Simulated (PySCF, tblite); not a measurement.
# C₆H₈BBrF₂: geometry, infrared bands and NMR shifts

Wanted: the infrared bands and NMR shifts of C₆H₈BBrF₂ (`C/C=C/C/C(=C/Br)B(F)F`), by calculation.

The runs use tblite 0.8.0 and PySCF 2.14.0, with density-fitted response routines of our own; the level of theory stands in each step. All values are computed, except where a source is named. Atoms count from 0, in the outputs and in this text.

### Step 1. Starting geometry

18 atoms, charge 0, multiplicity 1; geometry from: force field or distance geometry start.

Bonds of the start (Å): C0–C1 1.49, C1–C2 1.33, C2–C3 1.49, C3–C4 1.49, C4–C5 1.32, C5–Br6 1.91, C4–B7 1.57, B7–F8 1.42, B7–F9 1.43, C0–H10 1.12, C0–H11 1.10, C0–H12 1.11, C1–H13 1.11, C2–H14 1.09, C3–H15 1.13, C3–H16 1.11, C5–H17 1.10.

### Step 2. Relaxing the molecule with GFN2-xTB

What the job is given:

```
{"job": {"kind": "relax", "xc": "GFN2-xTB", "basis": "xTB"}, "charge": 0, "multiplicity": 1}
C      3.021000     0.249000    -0.606400
C      1.818300    -0.102800     0.192100
C      0.692600    -0.531400    -0.364100
C     -0.429700    -0.845700     0.563200
C     -1.621100     0.009600     0.299500
C     -2.060000     0.800000     1.267000
Br    -3.558500     1.966700     1.074700
B     -2.319400    -0.012900    -1.102900
F     -2.900900     1.185900    -1.596400
F     -2.745600    -1.278200    -1.624100
H      2.813500     1.050900    -1.354800
H      3.772600     0.610100     0.116000
H      3.469100    -0.647800    -1.090400
H      1.876200    -0.028900     1.300400
H      0.593100    -0.609900    -1.442800
H     -0.153600    -0.705200     1.651400
H     -0.717400    -1.914900     0.458500
H     -1.558900     0.811800     2.247300
```

The run is started by

```sh
$ OMP_NUM_THREADS=1 python probes_run.py task.json out
```

One launch serves the whole session: the jobs run in the order shown.

Log:

```text
step      E/eV     max force
  0    -863.18292    3.346
  1    -863.61384    2.019
  2    -863.76737    2.651
  3    -863.86599    0.820
  4    -863.91025    0.495
  5    -863.93737    0.599
  6    -863.95116    0.535
  7    -863.96773    0.283
  8    -863.98197    0.254
  9    -863.98887    0.203
 10    -863.99358    0.182
 11    -863.99851    0.189
 12    -864.00366    0.207
 13    -864.00847    0.170
 14    -864.01251    0.129
 15    -864.01621    0.128
 16    -864.01983    0.145
 17    -864.02277    0.131
 18    -864.02498    0.099
 19    -864.02705    0.132
 20    -864.02934    0.133
 21    -864.03182    0.140
 22    -864.03402    0.103
 23    -864.03588    0.097
 24    -864.03777    0.125
 25    -864.03971    0.116
 26    -864.04114    0.094
 27    -864.04196    0.069
 28    -864.04258    0.055
 29    -864.04336    0.070
 30    -864.04439    0.079
 31    -864.04555    0.081
 32    -864.04678    0.074
 33    -864.04820    0.081
 34    -864.05001    0.108
 35    -864.05203    0.101
 36    -864.05387    0.096
 37    -864.05549    0.100
 38    -864.05723    0.096
 39    -864.05930    0.119
 40    -864.06166    0.121
 41    -864.06362    0.225
 42    -864.06561    0.117
 43    -864.06716    0.087
 44    -864.06881    0.065
 45    -864.06955    0.059
 46    -864.07063    0.057
 47    -864.07115    0.057
 48    -864.07170    0.062
 49    -864.07228    0.058
 50    -864.07306    0.063
 51    -864.07400    0.073
 52    -864.07482    0.076
 53    -864.07589    0.077
 54    -864.07710    0.098
 55    -864.07841    0.102
 56    -864.07943    0.073
 57    -864.08012    0.059
 58    -864.08066    0.074
 59    -864.08133    0.092
 60    -864.08216    0.076
 61    -864.08348    0.083
 62    -864.08439    0.083
 63    -864.08628    0.110
 64    -864.08801    0.108
 65    -864.08957    0.117
 66    -864.09055    0.186
 67    -864.09254    0.129
 68    -864.09518    0.159
 69    -864.09918    0.176
 70    -864.10271    0.188
 71    -864.10587    0.137
 72    -864.10842    0.215
 73    -864.11082    0.095
 74    -864.11281    0.076
 75    -864.11395    0.066
 76    -864.11459    0.056
 77    -864.11525    0.052
 78    -864.11586    0.051
 79    -864.11616    0.070
 80    -864.11651    0.037
 81    -864.11672    0.034
 82    -864.11697    0.036
 83    -864.11718    0.033
 84    -864.11736    0.029
 85    -864.11752    0.023
 86    -864.11768    0.026
 87    -864.11786    0.029
 88    -864.11805    0.031
 89    -864.11820    0.024
 90    -864.11830    0.022
 91    -864.11836    0.017
 92    -864.11841    0.013
 93    -864.11846    0.018
 94    -864.11852    0.021
 95    -864.11857    0.022
 96    -864.11863    0.019
 97    -864.11868    0.020
 98    -864.11874    0.028
 99    -864.11882    0.031
100    -864.11893    0.028
101    -864.11905    0.029
102    -864.11917    0.034
103    -864.11933    0.037
104    -864.11957    0.051
105    -864.11987    0.050
106    -864.12010    0.030
107    -864.12021    0.026
108    -864.12027    0.026
109    -864.12038    0.024
110    -864.12061    0.039
111    -864.12102    0.057
112    -864.12155    0.054
113    -864.12199    0.038
114    -864.12221    0.046
115    -864.12226    0.065
116    -864.12254    0.038
117    -864.12278    0.051
118    -864.12311    0.046
119    -864.12332    0.028
120    -864.12342    0.020
121    -864.12349    0.014
122    -864.12354    0.014
123    -864.12357    0.011
124    -864.12360    0.012
125    -864.12362    0.008
```

Along the way: (not every step is listed)

```csv
step,energy from step 0 (eV),largest force (eV/Å)
0,0.0000,3.3462
1,-0.4309,2.0189
2,-0.5845,2.6506
3,-0.6831,0.8198
4,-0.7273,0.4952
5,-0.7545,0.5989
6,-0.7682,0.5351
7,-0.7848,0.2829
8,-0.7991,0.2538
19,-0.8441,0.1321
30,-0.8615,0.0790
41,-0.8807,0.2251
52,-0.8919,0.0756
63,-0.9034,0.1102
74,-0.9299,0.0760
85,-0.9346,0.0230
96,-0.9357,0.0189
107,-0.9373,0.0258
118,-0.9402,0.0460
120,-0.9405,0.0200
121,-0.9406,0.0144
122,-0.9406,0.0141
123,-0.9407,0.0110
124,-0.9407,0.0124
125,-0.9407,0.0078
```

Close pairs (by a distance rule), those that changed most:

```csv
bond,before (Å),after (Å),change (Å)
B7–F9,1.433,1.320,-0.113
B7–F8,1.421,1.315,-0.106
C3–H15,1.131,1.091,-0.041
C5–Br6,1.909,1.879,-0.030
C0–H10,1.116,1.087,-0.029
C1–H13,1.112,1.083,-0.029
C3–C4,1.490,1.515,+0.025
C0–H12,1.113,1.090,-0.024
```

The next job starts from the end point, and lists it.

### Step 3. Infrared spectrum with GFN2-xTB

What the job is given:

```
{"job": {"kind": "ir", "xc": "GFN2-xTB", "basis": "xTB"}, "charge": 0, "multiplicity": 1}
C      2.995281     0.265462    -0.559647
C      1.812966    -0.178720     0.233029
C      0.647931    -0.522239    -0.288720
C     -0.544811    -0.961517     0.511731
C     -1.670702     0.032587     0.311560
C     -1.924389     0.894129     1.300937
Br    -3.236159     2.238785     1.280568
B     -2.416544    -0.006400    -1.057547
F     -3.299836     0.879934    -1.461781
F     -2.199163    -0.976829    -1.926135
H      2.772004     0.270562    -1.623339
H      3.293352     1.269027    -0.257177
H      3.840315    -0.397724    -0.377604
H      1.959566    -0.219464     1.305295
H      0.494430    -0.483074    -1.358677
H     -0.281859    -1.036538     1.567746
H     -0.873826    -1.940534     0.155006
H     -1.377315     0.878871     2.233100
```

Log:

```text
mode    cm-1     km/mol
  1      24.0      0.02
  2      34.2      0.01
  3      44.1      0.71
  4     100.5      1.04
  5     106.1      0.80
  6     171.9      0.76
  7     187.7      2.77
  8     203.6      0.17
  9     235.0      0.69
 10     253.1      1.03
 11     312.7      4.32
 12     346.7      8.00
 13     421.5     21.71
 14     486.8     11.79
 15     513.4      1.64
 16     616.9     71.72
 17     641.0     11.70
 18     735.7      2.59
 19     771.0      4.31
 20     806.1     17.86
 21     917.2      1.86
 22     967.7     15.83
 23    1005.6     16.90
 24    1041.4      0.34
 25    1081.9     15.92
 26    1105.4     17.89
 27    1125.5     33.60
 28    1160.4      0.85
 29    1217.3    193.83
 30    1245.4     43.70
 31    1272.1    252.98
 32    1294.1      9.09
 33    1302.7     63.66
 34    1319.3    189.05
 35    1402.2      5.22
 36    1460.2      3.63
 37    1475.1      5.34
 38    1482.5      6.69
 39    1603.5    143.73
 40    1739.0      2.45
 41    2964.0     12.42
 42    2989.2     23.60
 43    3001.0     24.71
 44    3015.6     28.64
 45    3042.1      0.07
 46    3052.9     30.56
 47    3053.7     15.72
 48    3070.5     67.56
```

The strongest bands and the atoms that carry them (share of the mass-weighted mode):

```csv
cm⁻¹,km/mol,atoms
617,71.7,"C4 40 %, B7 39 %"
1217,193.8,"H17 56 %, B7 26 %"
1245,43.7,"H16 30 %, H14 18 %, C3 13 %, H15 11 %"
1272,253.0,"B7 60 %, F9 13 %"
1303,63.7,"B7 18 %, H15 16 %, H14 16 %, C3 12 %"
1319,189.1,"B7 24 %, H15 20 %, H17 16 %, C4 14 %"
1604,143.7,"C4 56 %, C5 40 %"
3070,67.6,H14 82 %
```

### Step 4. Nuclear shieldings: PBE0/pcSseg-1

The job, as its differences from that of step 3:

```diff
@@ -1,2 +1,2 @@
-{"job": {"kind": "ir", "xc": "GFN2-xTB", "basis": "xTB"}, "charge": 0, "multiplicity": 1}
+{"job": {"kind": "nmr", "xc": "PBE0", "basis": "pcSseg-1"}, "charge": 0, "multiplicity": 1}
 C      2.995281     0.265462    -0.559647
```

Level: GIAO PBE0/pcSseg-1 NMR shielding, non-relativistic, gas phase.

Log:

```text
coarse grid: 73968 points
cycle   1  E = -3031.0114086666  dE =  5.923e-02  |g| = 9.665e-01  |ddm| = 3.960e+00
cycle   2  E = -3030.9536830946  dE =  5.773e-02  |g| = 1.005e+00  |ddm| = 1.077e+00
cycle   3  E = -3031.1030789395  dE = -1.494e-01  |g| = 2.099e-01  |ddm| = 7.432e-01
cycle   4  E = -3031.1094688283  dE = -6.390e-03  |g| = 8.071e-02  |ddm| = 1.878e-01
cycle   5  E = -3031.1108787606  dE = -1.410e-03  |g| = 2.367e-02  |ddm| = 8.138e-02
cycle   6  E = -3031.1109987255  dE = -1.200e-04  |g| = 5.390e-03  |ddm| = 1.992e-02
cycle   7  E = -3031.1110052462  dE = -6.521e-06  |g| = 1.697e-03  |ddm| = 7.331e-03
final grid: 157720 points
cycle   8  E = -3031.1108950768  dE =  1.365e-06  |g| = 2.894e-03  |ddm| = 5.683e-03
cycle   9  E = -3031.1108906199  dE =  4.457e-06  |g| = 5.056e-03  |ddm| = 8.211e-03
cycle  10  E = -3031.1108973503  dE = -6.730e-06  |g| = 3.315e-04  |ddm| = 4.973e-03
cycle  11  E = -3031.1108973777  dE = -2.742e-08  |g| = 6.079e-05  |ddm| = 3.360e-04
cycle  12  E = -3031.1108973784  dE = -7.703e-10  |g| = 1.783e-05  |ddm| = 6.502e-05
converged SCF energy = -3031.1108973784

GIAO shielding tensors (ppm)
atom      isotropic    diamagn.    paramagn.     s11        s22        s33       span
  0 C      164.818     247.208     -82.390    152.465    155.582    186.406     33.941
  1 C       53.040     256.911    -203.871    -55.038     64.567    149.591    204.629
  2 C       50.178     260.009    -209.831    -63.669     72.749    141.454    205.123
  3 C      140.984     247.136    -106.152    124.259    141.838    156.855     32.596
  4 C       43.487     261.440    -217.954    -66.492     39.712    157.240    223.732
  5 C       30.772     249.091    -218.319    -73.818     47.052    119.081    192.899
  6 Br    1994.053    3120.854   -1126.801   1359.665   1969.532   2652.963   1293.299
  7 B       77.457     193.405    -115.947     68.890     80.022     83.459     14.569
  8 F      246.297     465.204    -218.906     86.123    278.970    373.799    287.675
  9 F      249.673     469.608    -219.935     90.799    290.672    367.548    276.749
 10 H       30.011      29.902       0.109     26.214     29.791     34.030      7.816
 11 H       29.852      28.600       1.252     25.963     27.892     35.701      9.738
 12 H       29.837      27.110       2.727     25.888     27.405     36.218     10.330
 13 H       25.977      34.218      -8.241     23.931     24.195     29.806      5.874
 14 H       25.984      35.237      -9.254     22.321     24.642     30.987      8.666
 15 H       29.052      33.372      -4.320     25.838     29.537     31.780      5.942
 16 H       28.353      30.882      -2.530     25.353     27.490     32.215      6.862
 17 H       24.369      30.731      -6.362     19.249     23.222     30.636     11.387
```

Run time: 1.7 min. Hardware: 1 thread of Arm Neoverse N1, shared host; peak memory 1 GiB.

The references, computed at this level on geometries of the same kind, shield at (ppm): 1H TMS 31.72, 13C TMS 186.9, 19F CFCl3 170.9, 11B BF3·OEt2 100.1, 79Br HBr 2622. Their shielding less the atom's gives the shift. The references are single molecules in the gas phase, so shifts against H2O, NH3, PH3, H3PO4 or CFCl3 are not on the usual liquid scales and can be off by tens of ppm. Atoms listed in one row are averaged.

```csv
atoms,environment,σ (ppm),δ (ppm),δ scaled to CDCl3
C5,alkene CH,30.8,156.2,135.6
C4,fully substituted alkene carbon,43.5,143.4,138.1
C2,alkene CH,50.2,136.7,131.6
C1,alkene CH,53.0,133.9,128.8
C3,allylic sp3 CH2,141.0,45.9,42.9
C0,allylic methyl carbon,164.8,22.1,19.7
H17,hydrogen on an alkene CH,24.37,7.35,7.03
H13,hydrogen on an alkene CH,25.98,5.74,5.52
H14,hydrogen on an alkene CH,25.98,5.73,5.51
"H15, H16",hydrogen on an allylic sp3 CH2,28.70,3.01,2.95
"H10, H11, H12",hydrogen on an allylic methyl carbon,29.90,1.82,1.82
Br6,bromine bonded to C,1994,628,–
B7,"boron bonded to C, 2 F",77.5,22.6,–
"F8, F9",fluorine bonded to B,248.0,-77.0,–
```

The scaled column applies a straight-line fit of computed shieldings to shifts measured in CDCl3, with any fitted terms for Cl, Br or S neighbours, and one for carbons that bear F (root-mean-square error 0.16 ppm for H, 1.9 ppm for C).

Charges from the same density, by scheme (e):

```csv
atoms,Mulliken,IAO,Hirshfeld,ESP fit
C0,-0.21,-0.42,-0.12,-0.51
C1,-0.22,-0.14,-0.04,0.05
C2,-0.18,-0.16,-0.05,-0.21
C3,-0.09,-0.25,-0.07,-0.44
C4,-0.39,-0.18,-0.09,0.18
C5,-0.05,-0.17,-0.03,-0.48
Br6,-0.07,0.05,0.00,0.02
B7,0.80,0.70,0.30,0.61
"F8, F9",-0.28,-0.31,-0.14,-0.27
```

Mayer bond orders: C0–C1 1.06, C1–C2 1.90, C2–C3 1.01, C3–C4 1.00, C4–C5 1.76, C5–Br6 1.10, C4–B7 0.93, B7–F8 1.14, B7–F9 1.10.

### Step 5. Outcome

| quantity | value |
| --- | --- |
| strongest single infrared mode (GFN2-xTB) | 1272 cm⁻¹, 253 km/mol |
| zero-point energy (GFN2-xTB) | 80.7 kcal/mol |
| 13C shifts against TMS (PBE0/pcSseg-1) | 156.2, 143.4, 136.7, 133.9, 45.9, 22.1 ppm |
| 1H shifts against TMS (PBE0/pcSseg-1, means over atoms taken as alike) | 7.35, 5.74, 5.73, 3.01, 1.82 ppm |
| 79Br shifts against HBr (PBE0/pcSseg-1) | 628 ppm |
| 11B shifts against BF3·OEt2 (PBE0/pcSseg-1) | 22.6 ppm |
| 19F shifts against CFCl3 (PBE0/pcSseg-1, means over atoms taken as alike) | -77.0 ppm |

In words: Relaxing lowered the energy by 0.941 eV in 125 steps; the close pair that moved most is B7–F9, from 1.433 to 1.320 Å. All 48 modes are real, so the xTB geometry is a minimum. The strongest single mode, at 1272 cm⁻¹, moves mainly B7. Unscaled tight-binding wavenumbers are off by several per cent, some by more. Its intensities can rank the bands wrongly. C5 stands next to heavy halogen, whose spin-orbit shielding this run leaves out, so the computed shift lies too far downfield, most of all for carbon beside Br or I. At PBE0/pcSseg-1: The widest tensor belongs to Br6: span 1293 ppm, with a paramagnetic part of -1127 ppm. Spin-orbit coupling is left out, which matters for shieldings and couplings at and beside the heavy atoms.
